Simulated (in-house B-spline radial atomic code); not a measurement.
# Gd⁵⁷⁺: parity violation, electron EDM and field shifts

How strongly does Gd⁵⁷⁺ (core [He] 2s2 2p1/2^2) respond to a weak charge, an electron EDM and a larger nucleus? Each constant is a sum over states, at Dirac-Hartree-Fock, with RPA, and on Brueckner orbitals.

The numbers are computed with an in-house B-spline radial atomic code, version 1 (Dirac-Hartree-Fock, RPA and Brueckner orbitals, sums over states, B-spline basis), except any that are marked as measured or tabulated.

## 1. The system

```
element     : gadolinium (Z = 64)
charge      : +57
closed core : [He] 2s2 2p1/2^2
nucleus     : mass number 158, rms radius 5.157 fm
note        : closed in jj coupling only
```

## 2. The run

Settings:

```ini
basis_form = 2
Z = 64
core_configuration = [He] 2s2 2p-2
rms_radius = 5.1569
mass_number = 158
speed_of_light = 137.035999084
box_radius = 1.207
lmax = 6
intervals = 54
virtual_cutoff = 8192.0
```

The run is started by

```bash
python run_mb.py task.json out
```

Main fields of the result record, rounded:

```text
status: converged
levels_used [hartree]:
  3s1/2: [-206.2336, -206.2624]
  4s1/2: [-113.3805, -113.3893]
  5s1/2: [-71.45443, -71.45845]
  3p1/2: [-203.1412, -203.1667]
  4p1/2: [-112.0802, -112.088]
  5p1/2: [-70.80539, -70.809]
  2p3/2: [-446.7291, -446.8097]
  3p3/2: [-194.7807, -194.8089]
  4p3/2: [-108.6719, -108.6818]
  3d3/2: [-191.9656, -192.0018]
  4d3/2: [-107.5562, -107.5673]
  5d3/2: [-68.53957, -68.54472]
  3d5/2: [-189.3994, -189.4583]
  4d5/2: [-106.5065, -106.5264]
  5d5/2: [-68.00122, -68.01065]
lowest_core_excitation [hartree]: 27.7071
```

Wall time 5.2 s (1 thread of Arm Neoverse N1, shared host); peak memory 0.17 GiB.

Valence levels (eV):

```tsv
state	DHF	Brueckner	shift
3s1/2	-5611.90	-5612.69	-0.784
4s1/2	-3085.24	-3085.48	-0.241
5s1/2	-1944.37	-1944.48	-0.110
3p1/2	-5527.75	-5528.45	-0.694
4p1/2	-3049.86	-3050.07	-0.214
5p1/2	-1926.71	-1926.81	-0.0983
2p3/2	-12156.1	-12158.3	-2.19
3p3/2	-5300.25	-5301.02	-0.767
4p3/2	-2957.11	-2957.38	-0.271
```

## 3. Parity-violating amplitudes

In the record:

```text
pnc:
  - ["4s1/2", "3s1/2", 0.0094761, 0.0094674, 0.0094614]
  - ["3d3/2", "3s1/2", 0.045429, 0.045586, 0.04553]
  - ["4p1/2", "3p1/2", 0.0093919, 0.0094537, 0.0094405]
  - ["2p3/2", "3p1/2", 0.0056271, 0.0053343, 0.0053299]
  - ["5s1/2", "3s1/2", 0.0042759, 0.0042191, 0.0042172]
```

Size of E1 per unit weak charge (10⁻¹¹ e bohr):

```tsv
pair of states	DHF	RPA	Brueckner + RPA
4s1/2 – 3s1/2	0.009476	0.009467	0.009461
3d3/2 – 3s1/2	0.04543	0.04559	0.04553
4p1/2 – 3p1/2	0.009392	0.009454	0.009440
2p3/2 – 3p1/2	0.005627	0.005334	0.005330
5s1/2 – 3s1/2	0.004276	0.004219	0.004217
```

## 4. T-violating constants

The record's fields for this part:

```text
edm:
  - ["3s1/2", 152.0, 152.16, 151.98, -0.75074, -0.75093, -0.75005]
  - ["4s1/2", 286.0, 290.38, 290.13, -1.4171, -1.4376, -1.4364]
  - ["3p1/2", -154.66, -154.89, -154.72, 0.76389, 0.76444, 0.76357]
  - ["4p1/2", -289.57, -294.02, -293.78, 1.4348, 1.4557, 1.4545]
```

Enhancement factor of the electron EDM:

```tsv
state	DHF	RPA	Brueckner + RPA
3s1/2	152.0	152.2	152.0
4s1/2	286.0	290.4	290.1
3p1/2	-154.7	-154.9	-154.7
4p1/2	-289.6	-294.0	-293.8
```

## 5. Response to the nuclear radius

From the result record:

```text
field_shift [state, GHz/fm^2 (three levels)]:
  - ["3s1/2", 3155.1, 3119.0, 3118.9]
  - ["4s1/2", 1301.1, 1284.6, 1284.5]
  - ["3p1/2", 161.88, 48.517, 48.517]
  - ["4p1/2", 70.227, 26.052, 26.055]
  - ["2p3/2", 0.019962, -366.88, -366.97]
  - ["3p3/2", 0.0070089, -92.439, -92.467]
  - ["3d3/2", 3.0006e-05, -62.746, -62.779]
  - ["4d3/2", 1.7938e-05, -22.648, -22.651]
  - ["3d5/2", 1.977e-09, -57.25, -57.315]
  - ["4d5/2", 1.9086e-09, -20.925, -20.934]
```

Field-shift constants (GHz/fm²):

```tsv
state	DHF	RPA	Brueckner + RPA
3s1/2	3155	3119	3119
4s1/2	1301	1285	1284
3p1/2	161.9	48.52	48.52
4p1/2	70.23	26.05	26.05
2p3/2	0.01996	-366.9	-367.0
3p3/2	0.007009	-92.44	-92.47
3d3/2	3.001e-05	-62.75	-62.78
4d3/2	1.794e-05	-22.65	-22.65
```

## 6. Results

| quantity | value |
| --- | --- |
| E1 (4s1/2 – 3s1/2) per unit weak charge | 0.009461 × 10⁻¹¹ e bohr |
| EDM enhancement, 3s1/2 | 152.0 |
| atomic EDM per C_SP and nucleon, 3s1/2 | -0.7500 × 10⁻²⁰ e cm |
| field shift, 3s1/2 | 3119 GHz/fm² |

**Reading.** The 4s1/2 – 3s1/2 amplitude changes by -0.092 % from DHF to RPA and by -0.063 % more on Brueckner orbitals. The EDM enhancement of 3s1/2 is 152, so in that state the EDM exceeds the electron's own. It is not the lowest valence state computed (2p3/2). These effects come from s and p1/2 electrons at the nucleus and grow steeply with Z. 2p3/2 has no density at the nucleus, so its DHF field shift is near zero; the RPA value, -367 GHz/fm², comes from the core's response and has the opposite sign to that of the s states. Breit, QED, the neutron skin and higher orders are left out.
